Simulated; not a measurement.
# Y2Pd: one candidate structure, part 2 of 3

Where does Y2Pd go from the start given, TbCd2 type (P6/mmm, No. 191)?

DFT PBE, scalar-relativistic, plane waves, PAW. Earlier steps stand in the parts before.

### 3 Rough relaxation on the coarse mesh

Contents of input.yaml:

```yaml
crystal:
  lattice:
    - [4.6852047236, 0.0, 0.0]
    - [-2.3426023618, 4.0575063126, 0.0]
    - [0.0, 0.0, 3.2954052739]
  atoms:
    - { symbol: "Y", position: [0.3333333333, 0.6666666667, 0.5] }
    - { symbol: "Y", position: [0.6666666667, 0.3333333333, 0.5] }
    - { symbol: Pd, position: [0.0, 0.0, 0.0] }
basis:
  ecutwfc: 420
kpoints:
  mp_grid: { grid: [6, 6, 6] }
hamiltonian:
  xc: pbe
scf:
  occupations: { method: gaussian, width: 0.1 }
  lower_state_search: "off"
output:
  forces: true
  stress: true
  eigenvalues: true
relax:
  adjacent_minimum: "off"
  f_tol: 0.04
  max_steps: 70
  cell: { stress_tol: 0.4 }
```

Started as:

```bash
$ dft run input.yaml --threads 1 --pin off --max-ram 2560MiB --backend cpu --events-out ev --progress --plain --runs-dir out
```

Output:

```text
Warning: RAYON_NUM_THREADS=1 ignored (pool sized by the plan → 1); use --threads N
Engine: dft, x86_64-unknown-linux-gnu
Pseudopotentials: kind: paw
Pseudopotential: Y, paw, valence charge 11, recommended cutoff 420 eV (normal), Y.paw
Pseudopotential: Pd, paw, valence charge 18, recommended cutoff 420 eV (normal), Pd.paw
Functional definition: PBE
  parameter kappa = 0.804
  parameter beta = 0.06672455060314922
  exchange = pbe_x(kappa = kappa, mu = beta*pi^2/3)
  correlation = pbe_c(beta = beta)
Crystal: 3 atoms, lattice volume = 62.646 Å³
Basis set: ecut = 420 eV, 1265 PW (Γ), exchange–correlation on 64×64×48 points (8 copies of the dense FFT grid, shifted against one another)
Bands: 24, of which v1, the nominal top of the filled ones, is band 20 counted from 1 (19 counted from 0)
Symmetry: 24 space group operations
Space group: P6/mmm (ITA 191), of the structure as read, at distance tolerance 4.0e-5 Å
k-points: 28 of 216
Non-local potential: Y, projectors of the file, l = 0: 3, l = 1: 2, l = 2: 2, l = 3: 1
Non-local potential: Pd, projectors of the file, l = 0: 2, l = 1: 2, l = 2: 2, l = 3: 1
PAW form: soft (Blöchl's): semilocal exchange-correlation on the pseudo side does not see the compensation charge
PAW one-centre angular grid: Y, 590 points (default); XC on 64 Gauss nodes
PAW one-centre angular grid: Pd, 590 points (default); XC on 64 Gauss nodes
Initial density: superposition of atomic densities (neutral atoms: chi_scale 0, normalization atom), corrected by the library's trained network
Initial wavefunctions: pseudopotential atomic-orbital guess
Functional: x = pbe(κ = 0.804, μ = 0.2195149727645171), c = pbe(β = 0.06672455060314922)
SCF iter   1: F=—  HF=-14669.769360 eV  |F-HF|=—  |Δ(HF+E_count)|=         —  Δρ=7.93e-3  dr2=6.49e-2  ethr=1.77e-3  ⟨swp⟩=4.8  Hψ=2598  notcnv=0
preconditioner: auto → Kerker (q_TF=auto, 2.532 Å⁻¹)  [metal: Δε(μ)=0.052 eV  Ē_g=12.561 eV  σ=0.100 eV  W_gap=0.27  n_scr=20 (ndim 8)  ℏωp=24.8 eV  f_vac=0.000  D(μ)=3.75/eV (n_scr^D=44)]
SCF iter   2: F=—  HF=-14669.761647 eV  |F-HF|=—  |Δ(HF+E_count)|=   7.71e-3  Δρ=3.65e-3  dr2=1.67e-2  ethr=1.62e-4  ⟨swp⟩=1.0  Hψ=896  notcnv=0
SCF iter   3: F=—  HF=-14669.757968 eV  |F-HF|=—  |Δ(HF+E_count)|=   3.68e-3  Δρ=1.10e-3  dr2=1.82e-3  ethr=4.19e-5  ⟨swp⟩=2.0  Hψ=914  notcnv=0
SCF iter   4: F=—  HF=-14669.757560 eV  |F-HF|=—  |Δ(HF+E_count)|=   4.08e-4  Δρ=2.56e-4  dr2=4.85e-5  ethr=4.54e-6  ⟨swp⟩=2.0  Hψ=870  notcnv=0
SCF iter   5: F=—  HF=-14669.757525 eV  |F-HF|=—  |Δ(HF+E_count)|=   3.54e-5  Δρ=5.09e-5  dr2=1.52e-6  ethr=1.21e-7  ⟨swp⟩=2.3  Hψ=1009  notcnv=0
SCF iter   6: F=-14669.757525 eV  HF=-14669.757525 eV  |F-HF|=2.87e-9  |Δ(HF+E_count)|=   1.64e-7  Δρ=1.01e-5  dr2=6.29e-8  ethr=2.50e-10  ⟨swp⟩=4.0  Hψ=2784  notcnv=0
SCF 1 converged in 6 iterations: F = -14669.757525 eV  dr2 = 6.29e-8
relax step   1: F+E_penalty+E_count = -14669.75752518 eV  Δ(F+E_penalty+E_count) = +0.000e0 eV  max|allowed force component| = 3.392e-17 eV/Å  Δτ_max = 0.0000 Å  P = +8.041 GPa  Ω = 62.646 Å³  (6 SCF iters, dr2 threshold 1.00e-7 eV, accepted)
Crystal: 3 atoms, lattice volume = 67.418 Å³
Basis set: ecut = 420 eV, 1325 PW (Γ), exchange–correlation on 64×64×48 points (8 copies of the dense FFT grid, shifted against one another)
Initial density: handed on by an earlier stage of this run
Initial wavefunctions: those handed on with the density
SCF iter   1: F=—  HF=-14670.315440 eV  |F-HF|=—  |Δ(HF+E_count)|=         —  Δρ=3.04e-2  dr2=1.32e0  ethr=3.10e-3  ⟨swp⟩=6.6  Hψ=3177  notcnv=0
preconditioner: auto → Kerker (q_TF=auto, 2.501 Å⁻¹)  [metal: Δε(μ)=0.030 eV  Ē_g=12.492 eV  σ=0.100 eV  W_gap=0.17  n_scr=20 (ndim 8)  ℏωp=23.9 eV  f_vac=0.000  D(μ)=4.33/eV (n_scr^D=44)]
SCF iter   2: F=—  HF=-14670.149922 eV  |F-HF|=—  |Δ(HF+E_count)|=   1.66e-1  Δρ=1.82e-2  dr2=1.80e-1  ethr=3.10e-3  ⟨swp⟩=2.0  Hψ=1161  notcnv=0
SCF iter   3: F=—  HF=-14670.125782 eV  |F-HF|=—  |Δ(HF+E_count)|=   2.41e-2  Δρ=5.76e-3  dr2=3.80e-2  ethr=4.49e-4  ⟨swp⟩=2.0  Hψ=943  notcnv=0
SCF iter   4: F=—  HF=-14670.117207 eV  |F-HF|=—  |Δ(HF+E_count)|=   8.58e-3  Δρ=2.20e-3  dr2=3.32e-3  ethr=9.50e-5  ⟨swp⟩=2.0  Hψ=879  notcnv=0
SCF iter   5: F=—  HF=-14670.116748 eV  |F-HF|=—  |Δ(HF+E_count)|=   4.59e-4  Δρ=3.07e-4  dr2=1.10e-4  ethr=8.31e-6  ⟨swp⟩=2.0  Hψ=946  notcnv=0
SCF iter   6: F=—  HF=-14670.116726 eV  |F-HF|=—  |Δ(HF+E_count)|=   2.17e-5  Δρ=9.72e-5  dr2=1.38e-5  ethr=2.75e-7  ⟨swp⟩=2.4  Hψ=1044  notcnv=0
SCF iter   7: F=-14670.116725 eV  HF=-14670.116725 eV  |F-HF|=1.92e-7  |Δ(HF+E_count)|=   9.39e-7  Δρ=1.55e-5  dr2=2.88e-7  ethr=7.50e-10  ⟨swp⟩=3.6  Hψ=2731  notcnv=0
SCF 2 converged in 7 iterations: F = -14670.116725 eV  dr2 = 2.88e-7
relax step   2: F+E_penalty+E_count = -14670.11672529 eV  Δ(F+E_penalty+E_count) = -3.592e-1 eV  max|allowed force component| = 3.146e-16 eV/Å  Δτ_max = 0.0000 Å  P = +1.402 GPa  Ω = 67.418 Å³  energy of the carried Pulay correction = -5.952e-4 eV  (7 SCF iters, dr2 threshold 3.00e-7 eV, accepted)
Crystal: 3 atoms, lattice volume = 67.398 Å³
Basis set: ecut = 420 eV, 1301 PW (Γ), exchange–correlation on 64×64×48 points (8 copies of the dense FFT grid, shifted against one another)
iter 1 solved again at ethr=1.28e-4 eV; its pass at ethr=3.10e-3 eV (dr2=5.11e-2 eV) is discarded
SCF iter   1: F=—  HF=-14670.210759 eV  |F-HF|=—  |Δ(HF+E_count)|=         —  Δρ=8.63e-3  dr2=5.15e-2  ethr=1.28e-4  ⟨swp⟩=1.0  Hψ=3913  notcnv=0
preconditioner: auto → Kerker (q_TF=auto, 2.501 Å⁻¹)  [metal: Δε(μ)=0.084 eV  Ē_g=12.286 eV  σ=0.100 eV  W_gap=0.44  n_scr=14 (ndim 8)  ℏωp=23.9 eV  f_vac=0.000  D(μ)=3.19/eV (n_scr^D=32)]
SCF iter   2: F=—  HF=-14670.199765 eV  |F-HF|=—  |Δ(HF+E_count)|=   1.10e-2  Δρ=4.85e-3  dr2=1.86e-2  ethr=1.28e-4  ⟨swp⟩=1.0  Hψ=672  notcnv=0
SCF iter   3: F=—  HF=-14670.193991 eV  |F-HF|=—  |Δ(HF+E_count)|=   5.77e-3  Δρ=6.44e-4  dr2=2.28e-4  ethr=4.66e-5  ⟨swp⟩=2.3  Hψ=1015  notcnv=0
SCF iter   4: F=—  HF=-14670.193991 eV  |F-HF|=—  |Δ(HF+E_count)|=   3.12e-7  Δρ=1.54e-4  dr2=1.59e-5  ethr=5.70e-7  ⟨swp⟩=2.2  Hψ=1121  notcnv=0
SCF iter   5: F=—  HF=-14670.193991 eV  |F-HF|=—  |Δ(HF+E_count)|=   2.30e-7  Δρ=5.46e-5  dr2=2.31e-6  ethr=3.98e-8  ⟨swp⟩=2.1  Hψ=916  notcnv=0
SCF iter   6: F=-14670.193991 eV  HF=-14670.193991 eV  |F-HF|=1.64e-9  |Δ(HF+E_count)|=   1.34e-7  Δρ=1.25e-5  dr2=8.22e-8  ethr=7.50e-10  ⟨swp⟩=2.9  Hψ=2571  notcnv=0
SCF 3 converged in 6 iterations: F = -14670.193991 eV  dr2 = 8.22e-8
relax step   3: F+E_penalty+E_count = -14670.19399109 eV  Δ(F+E_penalty+E_count) = -7.727e-2 eV  max|allowed force component| = 1.295e-16 eV/Å  Δτ_max = 0.0000 Å  P = +1.292 GPa  Ω = 67.398 Å³  energy of the carried Pulay correction = -6.124e-4 eV  (6 SCF iters, dr2 threshold 3.00e-7 eV, accepted)
Crystal: 3 atoms, lattice volume = 68.469 Å³
Basis set: ecut = 420 eV, 1337 PW (Γ), exchange–correlation on 64×64×48 points (8 copies of the dense FFT grid, shifted against one another)
iter 1 solved again at ethr=1.53e-4 eV; its pass at ethr=3.10e-3 eV (dr2=6.11e-2 eV) is discarded
SCF iter   1: F=—  HF=-14670.209393 eV  |F-HF|=—  |Δ(HF+E_count)|=         —  Δρ=6.56e-3  dr2=6.40e-2  ethr=1.53e-4  ⟨swp⟩=1.0  Hψ=3358  notcnv=0
preconditioner: auto → Kerker (q_TF=auto, 2.495 Å⁻¹)  [metal: Δε(μ)=0.102 eV  Ē_g=12.287 eV  σ=0.100 eV  W_gap=0.47  n_scr=26 (ndim 8)  ℏωp=23.7 eV  f_vac=0.000  D(μ)=3.23/eV (n_scr^D=32)]
SCF iter   2: F=—  HF=-14670.202927 eV  |F-HF|=—  |Δ(HF+E_count)|=   6.47e-3  Δρ=2.26e-3  dr2=1.07e-2  ethr=1.53e-4  ⟨swp⟩=1.1  Hψ=676  notcnv=0
preconditioner: auto → Resta (q_TF=auto, 2.495 Å⁻¹)  ε∞=4.7  [insulator: Δε(μ)=0.112 eV  Ē_g=12.269 eV  σ=0.100 eV  W_gap=0.52  n_scr=26 (ndim 8)  ℏωp=23.7 eV  f_vac=0.000  D(μ)=3.32/eV (n_scr^D=32)  ε∞_Penn≈4.7]
SCF iter   3: F=—  HF=-14670.201104 eV  |F-HF|=—  |Δ(HF+E_count)|=   1.82e-3  Δρ=6.51e-4  dr2=8.71e-4  ethr=2.68e-5  ⟨swp⟩=1.4  Hψ=693  notcnv=0
SCF iter   4: F=—  HF=-14670.200964 eV  |F-HF|=—  |Δ(HF+E_count)|=   1.40e-4  Δρ=1.59e-4  dr2=1.09e-5  ethr=2.18e-6  ⟨swp⟩=2.0  Hψ=828  notcnv=0
SCF iter   5: F=—  HF=-14670.200958 eV  |F-HF|=—  |Δ(HF+E_count)|=   5.60e-6  Δρ=2.31e-5  dr2=3.11e-7  ethr=2.71e-8  ⟨swp⟩=2.0  Hψ=1032  notcnv=0
SCF iter   6: F=-14670.200958 eV  HF=-14670.200958 eV  |F-HF|=1.39e-9  |Δ(HF+E_count)|=   4.23e-9  Δρ=3.59e-6  dr2=5.73e-9  ethr=7.50e-10  ⟨swp⟩=4.7  Hψ=2410  notcnv=0
SCF 4 converged in 6 iterations: F = -14670.200958 eV  dr2 = 5.73e-9
relax step   4: F+E_penalty+E_count = -14670.20095808 eV  Δ(F+E_penalty+E_count) = -6.967e-3 eV  max|allowed force component| = 1.419e-16 eV/Å  Δτ_max = 0.0000 Å  P = +0.220 GPa  Ω = 68.469 Å³  energy of the carried Pulay correction = -7.331e-4 eV  (6 SCF iters, dr2 threshold 3.00e-7 eV, accepted)
Basis set: ecut = 420 eV, 1337 PW (Γ), exchange–correlation on 72×72×48 points (8 copies of the dense FFT grid, shifted against one another)
Initial wavefunctions: pseudopotential atomic-orbital guess (no wavefunctions were taken with the density)
iter 1 solved again at ethr=2.37e-8 eV; its pass at ethr=3.10e-3 eV (dr2=9.47e-6 eV) is discarded
SCF iter   1: F=—  HF=-14670.202364 eV  |F-HF|=—  |Δ(HF+E_count)|=         —  Δρ=2.71e-4  dr2=3.35e-6  ethr=2.37e-8  ⟨swp⟩=3.9  Hψ=4435  notcnv=0
preconditioner: auto → Resta (q_TF=auto, 2.495 Å⁻¹)  ε∞=4.8  [insulator: Δε(μ)=0.117 eV  Ē_g=12.255 eV  σ=0.100 eV  W_gap=0.55  n_scr=26 (ndim 8)  ℏωp=23.7 eV  f_vac=0.000  D(μ)=3.37/eV (n_scr^D=32)  ε∞_Penn≈4.8]
SCF iter   2: F=—  HF=-14670.202446 eV  |F-HF|=—  |Δ(HF+E_count)|=   8.16e-5  Δρ=1.36e-4  dr2=8.00e-7  ethr=8.37e-9  ⟨swp⟩=2.0  Hψ=1038  notcnv=0
SCF iter   3: F=—  HF=-14670.202474 eV  |F-HF|=—  |Δ(HF+E_count)|=   2.85e-5  Δρ=2.86e-5  dr2=3.66e-8  ethr=2.00e-9  ⟨swp⟩=2.0  Hψ=830  notcnv=0
iter 4 did not close the SCF: its close was put off for the readings that it lacked (scf_convergence_deferred on its scf_iter line)
SCF iter   4: F=-14670.202475 eV  HF=-14670.202475 eV  |F-HF|=3.27e-10  |Δ(HF+E_count)|=   1.22e-6  Δρ=1.63e-6  dr2=1.46e-9  ethr=9.15e-11  ⟨swp⟩=2.0  Hψ=894  notcnv=0
iter 5 did not close the SCF: its close was put off for the readings that it lacked (scf_convergence_deferred on its scf_iter line)
SCF iter   5: F=-14670.202475 eV  HF=-14670.202475 eV  |F-HF|=1.46e-11  |Δ(HF+E_count)|=  4.87e-10  Δρ=1.84e-7  dr2=3.06e-11  ethr=3.65e-12  ⟨swp⟩=2.2  Hψ=941  notcnv=0
SCF iter   6: F=-14670.202475 eV  HF=-14670.202475 eV  |F-HF|=0.00e0  |Δ(HF+E_count)|=  3.64e-12  Δρ=2.62e-8  dr2=2.55e-13  ethr=1.00e-12  ⟨swp⟩=1.8  Hψ=1669  notcnv=0
SCF 5 converged in 6 iterations: F = -14670.202475 eV  dr2 = 2.55e-13
relax step   5: F+E_penalty+E_count = -14670.20247529 eV  Δ(F+E_penalty+E_count) = -1.517e-3 eV  max|allowed force component| = 1.419e-16 eV/Å  Δτ_max = 0.0000 Å  P = +0.273 GPa  Ω = 68.469 Å³  stress off target by 4.44e-1 GPa  SCF on the basis re-selected at this cell (its energy is not comparable with the rows above)  (6 SCF iters)
basis re-selected at this cell: Δ(F+E_penalty+E_count) = -1.517e-3 eV, ΔP = +0.052 GPa vs the last step (what re-selecting the basis moved, of the pressure what is left beyond the Pulay correction that the steps carried, after the strain that the cell walked since its last selection, with what the two solves' SCF thresholds leave and, on support functions, any second-order correction that the steps lacked; it is no measure of the basis error at this ecutwfc). The dense FFT grid was sized anew with the basis: this SCF ran on 36×36×24 points, the steps before it on 32×32×24, so part of this shift can come from that change (see relax.cell in the input reference). This SCF's stress stands 4.44e-1 GPa from its target on what of the cell is left free (relax.cell.stress_tol is 4.00e-1 GPa) and its largest allowed force component is 1.42e-16 eV/Å (relax.f_tol is 4.00e-2 eV/Å): not within both, so this SCF does not close the relaxation
Crystal: 3 atoms, lattice volume = 68.784 Å³
iter 1 solved again at ethr=1.39e-5 eV; its pass at ethr=3.10e-3 eV (dr2=5.57e-3 eV) is discarded
SCF iter   1: F=—  HF=-14670.203736 eV  |F-HF|=—  |Δ(HF+E_count)|=         —  Δρ=2.01e-3  dr2=5.92e-3  ethr=1.39e-5  ⟨swp⟩=2.6  Hψ=3384  notcnv=0
preconditioner: auto → Resta (q_TF=auto, 2.493 Å⁻¹)  ε∞=4.7  [insulator: Δε(μ)=0.127 eV  Ē_g=12.253 eV  σ=0.100 eV  W_gap=0.58  n_scr=26 (ndim 8)  ℏωp=23.7 eV  f_vac=0.000  D(μ)=3.20/eV (n_scr^D=32)  ε∞_Penn≈4.7]
SCF iter   2: F=—  HF=-14670.203110 eV  |F-HF|=—  |Δ(HF+E_count)|=   6.26e-4  Δρ=5.69e-4  dr2=5.86e-4  ethr=1.39e-5  ⟨swp⟩=1.9  Hψ=724  notcnv=0
SCF iter   3: F=—  HF=-14670.202999 eV  |F-HF|=—  |Δ(HF+E_count)|=   1.11e-4  Δρ=2.15e-4  dr2=7.66e-5  ethr=1.47e-6  ⟨swp⟩=1.2  Hψ=679  notcnv=0
SCF iter   4: F=—  HF=-14670.202979 eV  |F-HF|=—  |Δ(HF+E_count)|=   1.99e-5  Δρ=5.80e-5  dr2=1.53e-6  ethr=1.91e-7  ⟨swp⟩=2.0  Hψ=810  notcnv=0
iter 5 did not close the SCF: its close was put off for the readings that it lacked (scf_convergence_deferred on its scf_iter line)
SCF iter   5: F=-14670.202979 eV  HF=-14670.202979 eV  |F-HF|=2.13e-8  |Δ(HF+E_count)|=   2.09e-7  Δρ=1.09e-5  dr2=4.55e-8  ethr=3.83e-9  ⟨swp⟩=2.0  Hψ=1230  notcnv=0
SCF iter   6: F=-14670.202979 eV  HF=-14670.202979 eV  |F-HF|=5.58e-9  |Δ(HF+E_count)|=   4.03e-9  Δρ=3.51e-6  dr2=7.04e-9  ethr=1.14e-10  ⟨swp⟩=2.0  Hψ=2035  notcnv=0
SCF 6 converged in 6 iterations: F = -14670.202979 eV  dr2 = 7.04e-9
relax step   6: F+E_penalty+E_count = -14670.20297853 eV  Δ(F+E_penalty+E_count) = -5.032e-4 eV  max|allowed force component| = 1.480e-16 eV/Å  Δτ_max = 0.0000 Å  P = -0.004 GPa  Ω = 68.784 Å³  energy of the carried Pulay correction = -3.612e-5 eV  (6 SCF iters, dr2 threshold 3.00e-7 eV, accepted)
iter 1 solved again at ethr=2.55e-8 eV; its pass at ethr=3.10e-3 eV (dr2=1.02e-5 eV) is discarded
SCF iter   1: F=—  HF=-14670.203014 eV  |F-HF|=—  |Δ(HF+E_count)|=         —  Δρ=4.23e-5  dr2=3.48e-8  ethr=2.55e-8  ⟨swp⟩=3.9  Hψ=4427  notcnv=0
preconditioner: auto → Resta (q_TF=auto, 2.493 Å⁻¹)  ε∞=4.7  [insulator: Δε(μ)=0.123 eV  Ē_g=12.243 eV  σ=0.100 eV  W_gap=0.57  n_scr=26 (ndim 8)  ℏωp=23.7 eV  f_vac=0.000  D(μ)=3.33/eV (n_scr^D=32)  ε∞_Penn≈4.7]
SCF iter   2: F=—  HF=-14670.203016 eV  |F-HF|=—  |Δ(HF+E_count)|=   2.06e-6  Δρ=2.14e-5  dr2=7.92e-9  ethr=8.70e-11  ⟨swp⟩=2.0  Hψ=1105  notcnv=0
iter 3 did not close the SCF: its close was put off for the readings that it lacked (scf_convergence_deferred on its scf_iter line)
SCF iter   3: F=-14670.203017 eV  HF=-14670.203017 eV  |F-HF|=1.38e-9  |Δ(HF+E_count)|=   1.21e-6  Δρ=9.93e-7  dr2=2.36e-10  ethr=1.98e-11  ⟨swp⟩=1.9  Hψ=1135  notcnv=0
iter 4 did not close the SCF: its close was put off for the readings that it lacked (scf_convergence_deferred on its scf_iter line)
SCF iter   4: F=-14670.203017 eV  HF=-14670.203017 eV  |F-HF|=3.64e-12  |Δ(HF+E_count)|=   1.53e-9  Δρ=1.46e-7  dr2=9.64e-12  ethr=1.00e-12  ⟨swp⟩=2.0  Hψ=787  notcnv=0
iter 5 did not close the SCF: its close was put off for the readings that it lacked (scf_convergence_deferred on its scf_iter line)
SCF iter   5: F=-14670.203017 eV  HF=-14670.203017 eV  |F-HF|=1.82e-12  |Δ(HF+E_count)|=  5.46e-12  Δρ=4.55e-8  dr2=1.60e-12  ethr=1.00e-12  ⟨swp⟩=1.0  Hψ=672  notcnv=0
iter 6 did not close the SCF: its close was put off for the readings that it lacked (scf_convergence_deferred on its scf_iter line)
SCF iter   6: F=-14670.203017 eV  HF=-14670.203017 eV  |F-HF|=0.00e0  |Δ(HF+E_count)|=  1.82e-12  Δρ=5.52e-9  dr2=8.88e-15  ethr=1.00e-12  ⟨swp⟩=1.0  Hψ=672  notcnv=0
SCF iter   7: F=-14670.203017 eV  HF=-14670.203017 eV  |F-HF|=0.00e0  |Δ(HF+E_count)|=  1.82e-12  Δρ=7.32e-10  dr2=3.84e-16  ethr=1.00e-12  ⟨swp⟩=1.0  Hψ=1456  notcnv=0
SCF 7 converged in 7 iterations: F = -14670.203017 eV  dr2 = 3.84e-16
relax step   7: F+E_penalty+E_count = -14670.20301684 eV  Δ(F+E_penalty+E_count) = -3.831e-5 eV  max|allowed force component| = 1.326e-16 eV/Å  Δτ_max = 0.0000 Å  P = -0.006 GPa  Ω = 68.784 Å³  stress off target by 1.20e-2 GPa  SCF on the basis re-selected at this cell (its energy is not comparable with the rows above)  (7 SCF iters)
basis re-selected at this cell: Δ(F+E_penalty+E_count) = -3.831e-5 eV, ΔP = -0.002 GPa vs the last step (what re-selecting the basis moved, of the pressure what is left beyond the Pulay correction that the steps carried, after the strain that the cell walked since its last selection, with what the two solves' SCF thresholds leave and, on support functions, any second-order correction that the steps lacked; it is no measure of the basis error at this ecutwfc). This SCF's stress stands 1.20e-2 GPa from its target on what of the cell is left free (relax.cell.stress_tol is 4.00e-1 GPa) and its largest allowed force component is 1.33e-16 eV/Å (relax.f_tol is 4.00e-2 eV/Å): within both
SCF converged after 7 iterations
Free energy (F): -14670.203017 eV
Harris-Foulkes:  -14670.203017 eV  (|F-HF|=0.00e0)
Internal energy: -14670.186380 eV  (E = F + TS)
E sigma→0 (E₀):  -14670.194698 eV
Entropy (-TS):   -0.016637 eV (-5.546 meV/atom)
Fermi energy:    13.464221 eV
--- Per-component energies (eV) ---
  E_band       = -409.689797
  E_kinetic    = 1127.117280
  E_local      = -3551.461710  (includes V_loc(G=0)·N_el)
  E_nonlocal   = 316.940603
  E_hartree    = 1372.636122
  E_xc         = -517.113989
  E_vxc        = -612.185507  (∫ρ·V_xc dr)
  E_paw        = -9400.551758  (= ΣΔE_a)
  E_vpaw       = -435.372915  (= ΣTr[D̂ρ^β])
  E_aug_tail   = 0.000208  (compensation charges beyond the density's cutoff)
  E_ewald      = -4017.753135
  E_smearing   = -0.016637  (= −TS)
  E_closure    = 0.000000  (closes the sum)
  Σ components = -14670.203017   (vs F -14670.203017, Δ=0.00e0)
--- Forces (eV/Å), atoms counted from 1 ---
  atom   1  Y      0.00000000     0.00000000    -0.00000000
  atom   2  Y     -0.00000000    -0.00000000     0.00000000
  atom   3  Pd     0.00000000    -0.00000000     0.00000000
  max |Σ_I F_I| component: 1.85e-17 eV/Å
--- Stress (GPa, compression-positive) ---
       -0.011986       0.000000      -0.000000
        0.000000      -0.011986      -0.000000
       -0.000000      -0.000000       0.007287
  P = ⅓ Tr σ = -0.0056 GPa (-0.056 kbar)
--- Band table (eV; the first three rows and the last of 28) ---
  k-point 0: bands = ["-70.8712", "-36.5784", "-36.5784", "-36.5124", "-29.3801", "-29.0454", "-9.9076", "-9.9076", "-8.8063", "-8.8063", "-8.7716", "-8.5055", "8.1012", "10.0431", "10.8268", "10.8268", "11.5473", "11.5473", "13.1038", "13.1222", "13.1222", "13.9482", "15.0941", "15.0941"]
  k-point 1: bands = ["-70.8704", "-36.5772", "-36.5772", "-36.5259", "-29.3507", "-29.0185", "-9.8703", "-9.8703", "-9.0619", "-8.7803", "-8.7803", "-8.7568", "8.6885", "10.4338", "10.7086", "10.7086", "11.0584", "11.0584", "13.7202", "13.7202", "13.7344", "14.8418", "14.8418", "15.1133"]
  k-point 2: bands = ["-70.8688", "-36.5749", "-36.5749", "-36.5528", "-29.2912", "-28.9639", "-9.7945", "-9.7945", "-9.6038", "-9.2318", "-8.7278", "-8.7278", "10.0946", "10.3912", "10.3912", "10.4535", "10.4535", "11.2022", "14.1192", "14.1192", "14.5239", "14.5239", "14.6406", "16.0457"]
  k-point 27: bands = ["-70.8680", "-36.5738", "-36.5738", "-36.5661", "-29.1014", "-29.1014", "-9.8986", "-9.6593", "-9.6593", "-9.2353", "-9.2353", "-8.5305", "10.0757", "10.3421", "10.3421", "11.0651", "11.0651", "12.5580", "12.6245", "12.6245", "12.9095", "14.6481", "14.6481", "16.8522"]
--- Relaxed structure (5 steps of the walk, 5 accepted, 2 SCFs on fresh bases) ---
  F+E_penalty+E_count = -14670.20301684 eV   max|allowed force component| = 1.326e-16 eV/Å   (the final SCF, on the basis selected at the relaxed cell)
  cell:  # Å, volume = 68.7839 Å³
    - [5.058072404582066, 0.0, 9.466561922653077e-34]
    - [-2.529036202291033, 4.38041919654911, -2.109830365641411e-34]
    - [5.060414975155099e-34, 3.1960515632558523e-34, 3.1044583560476204]
  atoms:
    - { symbol: Y, position: [0.33333333333333326, 0.6666666666666665, 0.5] }
    - { symbol: Y, position: [0.6666666666666666, 0.33333333333333326, 0.5] }
    - { symbol: Pd, position: [-7.555635906884608e-35, -1.0943515895763926e-34, 1.1363894481849388e-34] }
```

It took 23 s on 1 thread of Intel Xeon Platinum 8259CL at 2.50GHz (Skylake/Cascade Lake), shared host; peak memory 0.43 GiB.

Step by step:

```
step  E - E(step 1) (eV/cell)  largest force component (eV/Å)  pressure (GPa)  volume (Å³)
   1                   0.0000                          0.0000            8.04        62.65
   2                  -0.3592                          0.0000            1.40        67.42
   3                  -0.4365                          0.0000            1.29        67.40
   4                  -0.4434                          0.0000            0.22        68.47
   5                  -0.4449                          0.0000            0.27        68.47
   6                  -0.4455                          0.0000            0.00        68.78
   7                  -0.4455                          0.0000           -0.01        68.78
```

Step 1 is the start. Steps 5, 7 each repeat the geometry before them on a plane-wave basis chosen anew, so the energy can jump there without any move.

|  | before | after | change |
| --- | --- | --- | --- |
| a (Å) | 4.685 | 5.058 | +8.0 % |
| b (Å) | 4.685 | 5.058 | +8.0 % |
| c (Å) | 3.295 | 3.104 | -5.8 % |
| volume (Å³/atom) | 20.88 | 22.93 | +9.8 % |
| shortest distance (Å) | 2.705 | 2.920 | +8.0 % |
| space group (0.01 Å) | P6/mmm | P6/mmm | same |

Forces and stress were held to the start's 24 operations: a distortion of lower symmetry was not tested.

(Part 2 of 3 ends here.)
